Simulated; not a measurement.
# HSb (charge +1): ladder of basis sets, by script

How does the energy of HSb (charge +1) converge with the basis? The task is a ladder of basis sets, for HSb (charge +1).

Computed with an electronic-structure code, driven from Python. The levels of theory stand in the script.

## 1. The system

Bond lengths: Sb1–H2 1.785 Å.

The script holds or builds the structure itself.

## 2. Script

Contents of hsb_basis.py:

```python
"""Basis-set convergence for HSb(+)."""

import logging
import sys

import dft as az
from ase import Atoms

logging.basicConfig(stream=sys.stdout, format="[%(levelname)s] %(message)s")
logger = logging.getLogger("run")
logger.setLevel(logging.INFO)

atoms = Atoms(["Sb", "H"], positions=[
    (0.0, 0.0, 0.0),
    (0.0, 0.0, 1.785),
])
hsb = az.Crystal.molecule_from_ase(atoms)

calc = (
    hsb.calculation()
    .functional("HF")
    .charge(1)
    .spin("collinear", total=1)
)

energies = {}
for basis in ["def2-SVP", "def2-SVPD", "def2-TZVP", "def2-TZVPP"]:
    report = calc.basis(gaussian=basis).run(threads=1).report
    size = report["n_frozen"] + report["n_occupied"][0] + report["n_virtual"][0]
    energies[basis] = (report["reference_energy_ev"] / 27.211386246, report["free_energy_ev"] / 27.211386246)
    logger.info(f"{basis:14s} {size:4d} orbitals  reference {energies[basis][0]:14.6f} Ha  total {energies[basis][1]:14.6f} Ha")

last = energies["def2-TZVPP"][1]
for basis, (_, total) in energies.items():
    logger.info(f"{basis:14s} lies {27.211386 * (total - last):9.4f} eV above def2-TZVPP")
```

## 3. The calls as engine input

The package turns the script's settings into the engine's input (first run):

```yaml
crystal:
  periodic: [false, false, false]
  atoms:
    - { symbol: Sb, position_ang: [0.0, 0.0, 0.0] }
    - { symbol: H, position_ang: [0.0, 0.0, 1.785] }
basis:
  gaussian:
    orbitals: def2-SVP
hamiltonian:
  xc: hf
magnetization:
  spin_polarized: true
  initial_magnetization: 1.0
total_charge: 1.0
```

## 4. Launch

Started as:

```sh
python hsb_basis.py
```

The log of the run:

```text
[INFO] def2-SVP         31 orbitals  reference    -239.517434 Ha  total    -239.517434 Ha
[INFO] def2-SVPD        40 orbitals  reference    -239.518237 Ha  total    -239.518237 Ha
[INFO] def2-TZVP        56 orbitals  reference    -239.524538 Ha  total    -239.524538 Ha
[INFO] def2-TZVPP       64 orbitals  reference    -239.524812 Ha  total    -239.524812 Ha
[INFO] def2-SVP       lies    0.2008 eV above def2-TZVPP
[INFO] def2-SVPD      lies    0.1789 eV above def2-TZVPP
[INFO] def2-TZVP      lies    0.0075 eV above def2-TZVPP
[INFO] def2-TZVPP     lies    0.0000 eV above def2-TZVPP
```

It took 2.5 s on 1 thread of Arm Neoverse V1, shared host; peak memory 0.19 GiB.

## 5. Inputs of later runs

The engine's inputs for the other runs:

Run 2, against run 1:

```diff
@@ -8 +8 @@
-    orbitals: def2-SVP
+    orbitals: def2-SVPD
```

Run 3, against run 1:

```diff
@@ -8 +8 @@
-    orbitals: def2-SVP
+    orbitals: def2-TZVP
```

Run 4, against run 1:

```diff
@@ -8 +8 @@
-    orbitals: def2-SVP
+    orbitals: def2-TZVPP
```

## 6. Run by run

From the records of these 4 runs:

| run | basis | energy (eV) | <S²> | SCF cycles | CPU time (s) |
| --- | --- | --- | --- | --- | --- |
| 1 | def2-SVP | -6517.6014 | 0.76 | 39 | 0.3 |
| 2 | def2-SVPD | -6517.6232 | 0.76 | 40 | 0.47 |
| 3 | def2-TZVP | -6517.7947 | 0.76 | 51 | 0.53 |
| 4 | def2-TZVPP | -6517.8022 | 0.76 | 51 | 0.66 |

## 7. Outcome

| quantity | value |
| --- | --- |
| runs compared | 4 |
| change of the total from set to set | -0.022, -0.171, -0.007 eV |

Against def2-SVP: def2-SVPD -0.8 mHa, def2-TZVP -7.1 mHa and def2-TZVPP -7.4 mHa. The last step alone is -0.27 mHa (these two sets differ little on atoms other than hydrogen). Caveats:
- The drop along the ladder measures the basis error, and is no property of the molecule.
- The geometry is a force-field or estimated start, not a minimum of this method, and the last set is no limit. Much of the fall in a total is atomic energy, which cancels in bond and reaction energies.
- def2 sets replace the cores of elements past krypton by effective core potentials.
- The run takes the species as open-shell (spin multiplicity 2), which needn't be its ground state.
